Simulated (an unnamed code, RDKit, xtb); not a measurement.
# C3H10Ge2: ranking a sample of isomers

A sample of isomers of C3H10Ge2 is drawn. Aim: find which of them has the lowest free energy at 298.15 K, then its properties. The sample is small against all isomers, and the most stable one of this formula need not be in it.

Plan: many cheap relaxations first (GFN2-xTB), then density-functional screening, relaxation at B3LYP/def2-SVP, vibrations (at GFN2-xTB) and a final energy. The numbers are computed, not measured.

### 1 Candidates

Isomers were taken from a list of plausible structures; this is a sample, not all of them. That gives 4 candidates.

```
label                     SMILES     spin
 c092  C1[CH2][GeH2][GeH2][CH2]1  singlet
 c719      C=C[CH]([GeH3])[GeH3]  singlet
 c731       [GeH3][GeH2][CH]1CC1  singlet
 c744       C=C[CH2][GeH2][GeH3]  singlet
```

Candidates are built by distance geometry, with a force field where one applies, in up to four conformers (letters a to d).

### 2 Cheap relaxation of all starts

All 7 starts are relaxed the same way. One of them, c719a (taken from a list of plausible isomers, embedded by distance geometry and UFF), in full:

Contents of start.xyz:

```xyz
15
c719a
C     -0.997942     1.049558    -1.510741
C     -0.618151     0.617475    -0.352886
C     -0.594591    -0.864078    -0.018312
Ge    -0.310362    -1.055018     1.899373
Ge     0.785410    -1.794529    -0.997886
H     -1.391616     0.339153    -2.331507
H     -1.011577     2.143506    -1.779411
H     -0.254186     1.337936     0.378501
H     -1.605524    -1.268905    -0.204250
H     -1.407931    -0.360748     2.714624
H      1.103979    -0.470023     2.308204
H     -0.312708    -2.609243     2.265450
H      0.551977    -1.654472    -2.505536
H      2.142740    -1.159519    -0.659716
H      0.776808    -3.268241    -0.580364
```

On the command line:

```sh
$ xtb start.xyz --gfn 2 --opt
```

Log, shortened:

```text
* xtb version 6.7.1
[...]
          :  # basis functions                  42          :
[...]
          :  # electrons                        30          :
[...]
          :  Hamiltonian                  GFN2-xTB          :
[...]
          :  net charge                          0          :
          :  unpaired electrons                  0          :
[...]
   *** convergence criteria satisfied after 13 iterations ***
[...]
   *** GEOMETRY OPTIMIZATION CONVERGED AFTER 26 ITERATIONS ***
[...]
   *** convergence criteria satisfied after 3 iterations ***
[...]
         ::                     SUMMARY                     ::
         :::::::::::::::::::::::::::::::::::::::::::::::::::::
         :: total energy             -15.309014007341 Eh    ::
         :: gradient norm              0.000478269843 Eh/a0 ::
         :: HOMO-LUMO gap              4.778316502847 eV    ::
         ::.................................................::
         :: SCC energy               -15.501176874488 Eh    ::
         :: -> isotropic ES           -0.001602623919 Eh    ::
         :: -> anisotropic ES          0.003127390855 Eh    ::
         :: -> anisotropic XC          0.009033515560 Eh    ::
         :: -> dispersion             -0.010557993600 Eh    ::
         :: repulsion energy           0.192162867147 Eh    ::
         :: add. restraining           0.000000000000 Eh    ::
         :: total charge              -0.000000000000 e     ::
         :::::::::::::::::::::::::::::::::::::::::::::::::::::
[...]
        15        2.0000           -0.3858725             -10.5001 (HOMO)
        16                         -0.2102726              -5.7218 (LUMO)
[...]
     #   Z          covCN         q      C6AA      α(0)
     1   6          2.837    -0.099    30.476     9.047
     2   6          2.962    -0.025    28.621     8.775
     3   6          3.677    -0.090    22.458     6.789
     4  32          3.848     0.109   169.450    23.361
     5  32          3.849     0.109   169.448    23.361
     6   1          0.926     0.031     2.569     2.506
     7   1          0.926     0.033     2.546     2.495
     8   1          0.925     0.030     2.590     2.517
     9   1          0.924     0.033     2.546     2.495
    10   1          0.938    -0.023     3.490     2.921
    11   1          0.939    -0.023     3.488     2.920
    12   1          0.938    -0.020     3.417     2.890
    13   1          0.938    -0.023     3.488     2.920
    14   1          0.939    -0.023     3.487     2.920
[...]
     #   Z sym  total        # sym  WBO       # sym  WBO       # sym  WBO
 ---------------------------------------------------------------------------
     1   6      3.991 --     2      1.926     7      0.976     6      0.975
     2   6      3.992 --     1      1.926     3      1.050     8      0.958
     3   6      3.990 --     2      1.050     9      0.949     4      0.849
                             5      0.848
     4  32      3.507 --    11      0.865    12      0.859    10      0.856
                             3      0.849
     5  32      3.507 --    14      0.866    15      0.859    13      0.856
                             3      0.848
     6   1      0.999 --     1      0.975
     7   1      0.998 --     1      0.976
     8   1      0.999 --     2      0.958
     9   1      0.999 --     3      0.949
    10   1      0.997 --     4      0.856
[...]
molecular dipole:
                 x           y           z       tot (Debye)
 q only:        0.075      -0.162       0.087
   full:       -0.120      -0.002      -0.063       0.343
molecular quadrupole (traceless):
[...]
          | TOTAL ENERGY              -15.309014007341 Eh   |
          | GRADIENT NORM               0.000478269843 Eh/α |
          | HOMO-LUMO GAP               4.778316502847 eV   |
           -------------------------------------------------
[...]
```

### 3 What the search left

7 of the 7 relaxations converged. 7 distinct structures remain:

```csv
label,start,SMILES after,spin,energy (kcal/mol)
c092a,drawn,C1[CH2][GeH2][GeH2][CH2]1,singlet,0.0
c731b,drawn,[GeH3][GeH2][CH]1CC1,singlet,12.5
c731a,drawn,[GeH3][GeH2][CH]1CC1,singlet,13.2
c744b,drawn,C=C[CH2][GeH2][GeH3],singlet,17.4
c744a,drawn,C=C[CH2][GeH2][GeH3],singlet,17.7
c719a,drawn,C=C[CH]([GeH3])[GeH3],singlet,30.7
c719b,drawn,C=C[CH]([GeH3])[GeH3],singlet,31.7
```

### 4 Single points on the low minima

A choice of the minima (the low ones first, few conformers of a pattern, up to a cap) and the lowest that fell apart get a single point at r2SCAN-D4/def2-SVP on the tight-binding geometry, and one at HF/STO-3G for comparison. The lowest singlets are also tried as triplets at the same geometry (label ending in t). The first, c092a:

Contents of input.yaml:

```yaml
crystal:
  periodic: [false, false, false]
  atoms:
    - {symbol: C, position_ang: [-1.199346, -0.158077, -0.837476]}
    - {symbol: C, position_ang: [-0.446846, -1.422949, -1.250619]}
    - {symbol: C, position_ang: [-1.291850, -0.011155, 0.681437]}
    - {symbol: Ge, position_ang: [1.343916, -1.390603, -0.385464]}
    - {symbol: Ge, position_ang: [0.552323, -0.069603, 1.424658]}
    - {symbol: H, position_ang: [-0.680865, 0.715286, -1.248709]}
    - {symbol: H, position_ang: [-2.205350, -0.169958, -1.268779]}
    - {symbol: H, position_ang: [-0.390640, -1.483273, -2.337667]}
    - {symbol: H, position_ang: [-0.999317, -2.301858, -0.909250]}
    - {symbol: H, position_ang: [1.862559, -2.781978, -0.129558]}
    - {symbol: H, position_ang: [2.365079, -0.753199, -1.293712]}
    - {symbol: H, position_ang: [0.568813, -0.624882, 2.825697]}
    - {symbol: H, position_ang: [1.121225, 1.321483, 1.552212]}
    - {symbol: H, position_ang: [-1.875276, -0.839267, 1.091388]}
    - {symbol: H, position_ang: [-1.820786, 0.908022, 0.933946]}
basis:
  gaussian:
    orbitals: def2-SVP
hamiltonian:
  xc: r2scan
  dispersion: d4
scf:
  lower_state_search: "off"
```

On the command line:

```sh
$ dft run input.yaml --threads 4 --pin off --max-ram 7830MiB --events-out events.jsonl --progress --plain --runs-dir runs
```

Log, shortened:

```text
Warning: RAYON_NUM_THREADS=4 ignored (pool sized by the plan → 4); use --threads N
Functional definition: r2SCAN
  name "r2SCAN"
[...]
1756 factors; their error is unknown
[...]
mean field -116291.90578338 eV, -4273.6487120543 hartree, gradient 4.3e-6 eV, S^2 0.000000; 0 other end points of the search recorded, 0 dependent functions left out
reference -116291.90579562 eV, -4273.6487125042 hartree; 46, 46 occupied and 110, 110 virtual orbitals, 1756 factors
Total energy: -116292.00078778 eV, -4273.6522034017 hartree
Checks for a lower state left out: stability, starts, cluster_reference, orbital_swaps, neighbouring_geometries, increment
```

Run time: 3.3 s. Hardware: 4 threads of Arm Neoverse V1, shared host; peak memory 0.24 GiB.

Relative energies in kcal/mol, each column from its lowest structure that stays in one piece:

```csv
label,SMILES,spin,GFN2-xTB,HF/STO-3G,r2SCAN-D4/def2-SVP
c092a,C1[CH2][GeH2][GeH2][CH2]1,singlet,0.0,0.0,0.0
c744b,C=C[CH2][GeH2][GeH3],singlet,17.4,45.6,22.4
c744a,C=C[CH2][GeH2][GeH3],singlet,17.7,45.1,22.7
c731a,[GeH3][GeH2][CH]1CC1,singlet,13.2,38.6,26.1
c731b,[GeH3][GeH2][CH]1CC1,singlet,12.5,39.4,26.2
c744bt,C=C[CH2][GeH2][GeH3],triplet,–,–,115.1
c092at,C1[CH2][GeH2][GeH2][CH2]1,triplet,–,–,139.2
```

### 5 Refinement at B3LYP/def2-SVP

3 candidates are relaxed at B3LYP/def2-SVP (chosen among the lowest in one piece, one conformer a pattern). The first, c092a:

Contents of input.yaml:

```yaml
basis:
  gaussian:
    orbitals: def2-SVP
crystal:
  periodic: [false, false, false]
  atoms:
    - symbol: C
      position_ang: [-1.199346, -0.158077, -0.837476]
    - symbol: C
      position_ang: [-0.446846, -1.422949, -1.250619]
    - symbol: C
      position_ang: [-1.291850, -0.011155, 0.681437]
    - symbol: Ge
      position_ang: [1.343916, -1.390603, -0.385464]
    - symbol: Ge
      position_ang: [0.552323, -0.069603, 1.424658]
    - symbol: H
      position_ang: [-0.680865, 0.715286, -1.248709]
    - symbol: H
      position_ang: [-2.205350, -0.169958, -1.268779]
    - symbol: H
      position_ang: [-0.390640, -1.483273, -2.337667]
    - symbol: H
      position_ang: [-0.999317, -2.301858, -0.909250]
    - symbol: H
      position_ang: [1.862559, -2.781978, -0.129558]
    - symbol: H
      position_ang: [2.365079, -0.753199, -1.293712]
    - symbol: H
      position_ang: [0.568813, -0.624882, 2.825697]
    - symbol: H
      position_ang: [1.121225, 1.321483, 1.552212]
    - symbol: H
      position_ang: [-1.875276, -0.839267, 1.091388]
    - symbol: H
      position_ang: [-1.820786, 0.908022, 0.933946]
hamiltonian:
  xc: {name: B3LYP}
scf:
  lower_state_search: off
relax:
  f_tol: 0.006
```

On the command line:

```sh
$ dft run input.yaml --threads 4 --pin off --max-ram 7830MiB --events-out events.jsonl --progress --plain --runs-dir runs
```

Log, shortened:

```text
Warning: RAYON_NUM_THREADS=4 ignored (pool sized by the plan → 4); use --threads N
[...]
Functional definition: B3LYP
  name "B3LYP"
[...]
1722 factors; integrals over basis functions are off by at most 3.9e-4 eV
[...]
mean field -116296.71160610 eV, -4273.8253227816 hartree, gradient 5.2e-6 eV, S^2 0.000000; 0 other end points of the search recorded, 0 dependent functions left out
[...]
reference -116296.71189726 eV, -4273.8253334816 hartree; 46, 46 occupied and 110, 110 virtual orbitals, 1722 factors
relax step   1: F+E_penalty+E_count = -116296.71160610 eV  Δ(F+E_penalty+E_count) = +0.000e0 eV  max|allowed force component| = 6.347e-1 eV/Å  Δτ_max = 0.0000 Å  (14 SCF iters, accepted)
[...]
relax step   5: F+E_penalty+E_count = -116296.84273422 eV  Δ(F+E_penalty+E_count) = -2.259e-4 eV  max|allowed force component| = 1.035e-2 eV/Å  Δτ_max = 0.0154 Å  (19 SCF iters, accepted)
[...]
Atom 6 at    -2.258259    -0.216761    -1.257534 Å, force     0.000440    -0.001117     0.000967 eV/Å
Atom 7 at    -0.347356    -1.468524    -2.376206 Å, force    -0.000261     0.000655     0.000914 eV/Å
Atom 8 at    -0.962441    -2.334177    -0.956751 Å, force    -0.000192    -0.000227     0.000070 eV/Å
Atom 9 at     1.848035    -2.835975    -0.070192 Å, force     0.000129     0.000218     0.001111 eV/Å
Atom 10 at     2.417037    -0.723692    -1.298432 Å, force     0.000465    -0.000206    -0.000957 eV/Å
Atom 11 at     0.567848    -0.701010     2.854358 Å, force     0.000820    -0.000748    -0.000302 eV/Å
Atom 12 at     1.170567     1.356413     1.551368 Å, force    -0.000217     0.000943     0.000534 eV/Å
Atom 13 at    -1.882419    -0.798753     1.145059 Å, force    -0.000130    -0.000219     0.000072 eV/Å
Atom 14 at    -1.802695     0.961430     0.950317 Å, force     0.000443    -0.000639    -0.000795 eV/Å
Dipole moment:    -0.195017    -0.001671    -0.084120 e Å
Checks for a lower state left out: stability, starts, cluster_reference, orbital_swaps, neighbouring_geometries, increment
```

It took 21 s on 4 threads of Arm Neoverse V1, shared host; peak memory 0.48 GiB.

Energy change by step (eV): 0.0000, -0.1241, -0.1303, -0.1309, -0.1311, -0.1312.

After the run. Bond lengths: C1–C2 1.542 Å, C1–C3 1.542 Å, C2–Ge4 2.001 Å, C3–Ge5 2.001 Å, Ge4–Ge5 2.440 Å, C1–H6 1.106 Å, C1–H7 1.106 Å, C2–H8 1.101 Å, C2–H9 1.104 Å, Ge4–H10 1.544 Å, Ge4–H11 1.546 Å, Ge5–H12 1.544 Å, Ge5–H13 1.546 Å, C3–H14 1.104 Å, C3–H15 1.101 Å. Some angles: C1–C2–Ge4 109.7°, C2–C1–C3 113.6°, C1–C3–Ge5 109.7°, C2–Ge4–Ge5 92.0°, C3–Ge5–Ge4 92.0°, C1–C2–H8 111.3°, C1–C2–H9 110.4°, Ge4–C2–H8 111.0°, Ge4–C2–H9 107.4°, C2–C1–H6 109.1°.

### 6 After refinement

```csv
label,spin,r2SCAN-D4/def2-SVP (kcal/mol),"B3LYP/def2-SVP, relaxed (kcal/mol)",time
c092a,singlet,0.0,0.0,21 s
c744b,singlet,22.4,16.3,58 s
c731a,singlet,26.1,23.5,49 s
```

c092a: Bond lengths: C1–C2 1.542 Å, C1–C3 1.542 Å, C2–Ge4 2.001 Å, C3–Ge5 2.001 Å, Ge4–Ge5 2.440 Å, C1–H6 1.106 Å, C1–H7 1.106 Å, C2–H8 1.101 Å, C2–H9 1.104 Å, Ge4–H10 1.544 Å, Ge4–H11 1.546 Å, Ge5–H12 1.544 Å, Ge5–H13 1.546 Å, C3–H14 1.104 Å, C3–H15 1.101 Å. Some angles: C1–C2–Ge4 109.7°, C2–C1–C3 113.6°, C1–C3–Ge5 109.7°, C2–Ge4–Ge5 92.0°, C3–Ge5–Ge4 92.0°, C1–C2–H8 111.3°, C1–C2–H9 110.4°, Ge4–C2–H8 111.0°, Ge4–C2–H9 107.4°, C2–C1–H6 109.1°.

c744b: Bond lengths: C1–C2 1.339 Å, C2–C3 1.495 Å, C3–Ge4 1.998 Å, Ge4–Ge5 2.447 Å, C1–H6 1.096 Å, C1–H7 1.093 Å, C2–H8 1.098 Å, C3–H9 1.102 Å, C3–H10 1.103 Å, Ge4–H11 1.549 Å, Ge4–H12 1.549 Å, Ge5–H13 1.545 Å, Ge5–H14 1.545 Å, Ge5–H15 1.543 Å. Some angles: C1–C2–C3 125.8°, C2–C3–Ge4 113.0°, C3–Ge4–Ge5 111.9°, C1–C2–H8 118.4°, C3–C2–H8 115.8°, C2–C1–H6 121.7°, C2–C1–H7 121.4°, C2–C3–H9 111.5°, C2–C3–H10 111.2°, Ge4–C3–H9 107.5°.

c731a: Bond lengths: C1–C2 1.515 Å, C1–C3 1.515 Å, C2–C3 1.503 Å, C1–Ge5 1.959 Å, Ge4–Ge5 2.448 Å, Ge4–H6 1.545 Å, Ge4–H7 1.546 Å, Ge4–H8 1.545 Å, Ge5–H9 1.549 Å, Ge5–H10 1.549 Å, C1–H11 1.096 Å, C2–H12 1.094 Å, C2–H13 1.095 Å, C3–H14 1.095 Å, C3–H15 1.094 Å. Some angles: C1–C2–C3 60.2°, C2–C1–C3 59.5°, C2–C1–Ge5 121.1°, C3–C1–Ge5 121.1°, C1–C3–C2 60.3°, C1–Ge5–Ge4 112.0°, C1–C2–H12 117.7°, C1–C2–H13 118.6°, C3–C2–H12 118.4°, C3–C2–H13 118.1°.

### 7 Are they minima? Harmonic frequencies

The lowest few in one piece go on as finalists. In this search the thermal terms come from GFN2-xTB at its own nearest minimum. The first, c092a:

Contents of start.xyz:

```xyz
15
c092a
C     -1.233690    -0.167682    -0.845076
C     -0.441152    -1.416832    -1.280288
C     -1.300784     0.018136     0.684263
Ge     1.358391    -1.410530    -0.405670
Ge     0.545248    -0.053805     1.452637
H     -0.774689     0.729751    -1.299749
H     -2.258259    -0.216761    -1.257534
H     -0.347356    -1.468524    -2.376206
H     -0.962441    -2.334177    -0.956751
H      1.848035    -2.835975    -0.070192
H      2.417037    -0.723692    -1.298432
H      0.567848    -0.701010     2.854358
H      1.170567     1.356413     1.551368
H     -1.882419    -0.798753     1.145059
H     -1.802695     0.961430     0.950317
```

On the command line:

```sh
$ xtb start.xyz --gfn 2 --ohess tight
```

Log, shortened:

```text
* xtb version 6.7.1
[...]
          :  # basis functions                  42          :
[...]
          :  # electrons                        30          :
[...]
          :  Hamiltonian                  GFN2-xTB          :
[...]
          :  net charge                          0          :
          :  unpaired electrons                  0          :
[...]
   *** convergence criteria satisfied after 12 iterations ***
[...]
   *** GEOMETRY OPTIMIZATION CONVERGED AFTER 8 ITERATIONS ***
[...]
   *** convergence criteria satisfied after 3 iterations ***
[...]
         ::                     SUMMARY                     ::
         :::::::::::::::::::::::::::::::::::::::::::::::::::::
         :: total energy             -15.358001148108 Eh    ::
         :: gradient norm              0.000539141529 Eh/a0 ::
         :: HOMO-LUMO gap              6.275502848513 eV    ::
         ::.................................................::
         :: SCC energy               -15.523231939246 Eh    ::
         :: -> isotropic ES           -0.001318419863 Eh    ::
         :: -> anisotropic ES          0.002294000388 Eh    ::
         :: -> anisotropic XC          0.007118065309 Eh    ::
         :: -> dispersion             -0.010640574953 Eh    ::
         :: repulsion energy           0.165230791137 Eh    ::
         :: add. restraining           0.000000000000 Eh    ::
         :: total charge              -0.000000000000 e     ::
         :::::::::::::::::::::::::::::::::::::::::::::::::::::
[...]
        15        2.0000           -0.3812895             -10.3754 (HOMO)
        16                         -0.1506690              -4.0999 (LUMO)
[...]
molecular dipole:
                 x           y           z       tot (Debye)
 q only:        0.149      -0.028       0.084
   full:       -0.427      -0.015      -0.177       1.175
molecular quadrupole (traceless):
[...]
          | TOTAL ENERGY              -15.358001148111 Eh   |
          | TOTAL ENTHALPY            -15.238617707413 Eh   |
          | TOTAL FREE ENERGY         -15.279945883993 Eh   |
          | GRADIENT NORM               0.000539104988 Eh/α |
[...]
```

### 8 Thermal terms of the finalists

As xtb prints them, at 298.15 K, with its own treatment of low modes:

```csv
label,SMILES,spin,lowest mode (cm⁻¹),zero-point (kcal/mol),G − E (kcal/mol)
c092a,C1[CH2][GeH2][GeH2][CH2]1,singlet,90,69.4,49.0
c744b,C=C[CH2][GeH2][GeH3],singlet,39,65.5,42.9
c731a,[GeH3][GeH2][CH]1CC1,singlet,26i,66.8,45.5
```

c731a keeps an imaginary mode, a small one that points to a nearly free motion; the harmonic terms are rough for it.

### 9 The final energy

Single points at CCSD(T)/def2-SVP + MP2/def2-TZVPP - MP2/def2-SVP on the refined geometries decide the order.

c092a, CCSD(T)/def2-SVP:

Contents of input.yaml:

```yaml
crystal:
  periodic: [false, false, false]
  atoms:
    - {symbol: C, position_ang: [-1.233690, -0.167682, -0.845076]}
    - {symbol: C, position_ang: [-0.441152, -1.416832, -1.280288]}
    - {symbol: C, position_ang: [-1.300784, 0.018136, 0.684263]}
    - {symbol: Ge, position_ang: [1.358391, -1.410530, -0.405670]}
    - {symbol: Ge, position_ang: [0.545248, -0.053805, 1.452637]}
    - {symbol: H, position_ang: [-0.774689, 0.729751, -1.299749]}
    - {symbol: H, position_ang: [-2.258259, -0.216761, -1.257534]}
    - {symbol: H, position_ang: [-0.347356, -1.468524, -2.376206]}
    - {symbol: H, position_ang: [-0.962441, -2.334177, -0.956751]}
    - {symbol: H, position_ang: [1.848035, -2.835975, -0.070192]}
    - {symbol: H, position_ang: [2.417037, -0.723692, -1.298432]}
    - {symbol: H, position_ang: [0.567848, -0.701010, 2.854358]}
    - {symbol: H, position_ang: [1.170567, 1.356413, 1.551368]}
    - {symbol: H, position_ang: [-1.882419, -0.798753, 1.145059]}
    - {symbol: H, position_ang: [-1.802695, 0.961430, 0.950317]}
basis:
  gaussian:
    orbitals: def2-SVP
correlation:
  method: ccsd_t
  frozen_orbitals: {Ge: 9, C: 1, H: 0}
```

On the command line:

```sh
$ dft run input.yaml --threads 4 --pin off --max-ram 7830MiB --events-out events.jsonl --progress --plain --runs-dir runs
```

Log, shortened:

```text
Warning: RAYON_NUM_THREADS=4 ignored (pool sized by the plan → 4); use --threads N
Functional definition: HF
  name "HF"
[...]
1592 factors; integrals over basis functions are off by at most 1.4e-3 eV
[...]
mean field -116180.25607280 eV, -4269.5456608693 hartree, gradient 4.1e-6 eV, S^2 0.000000; 0 other end points of the search recorded, 0 dependent functions left out
21 core orbitals not correlated: weight in the atoms' cores, before any rotation towards them, 1.000 or more for the frozen orbitals, at most 0.000 for the correlated occupied ones
reference -116180.25607280 eV, -4269.5456608693 hartree; 25, 25 occupied and 110, 110 virtual orbitals, 1592 factors
second order -24.36590670 eV of doubles, -0.00000000 eV of singles
cycle   1  -24.76274614 eV  change   -4.0e-1 eV  update   1.1e-1
[...]
cycle   8  -25.65948129 eV  change    9.7e-6 eV  update   2.6e-5
perturbative correction -0.82607759 eV, -0.0303577915 hartree
Total energy: -116206.74163168 eV, -4270.5189872055 hartree
```

Run time: 53 s. Hardware: 4 threads of Arm Neoverse V1, shared host; peak memory 1.5 GiB.

(Part 1 of 2 ends here.)
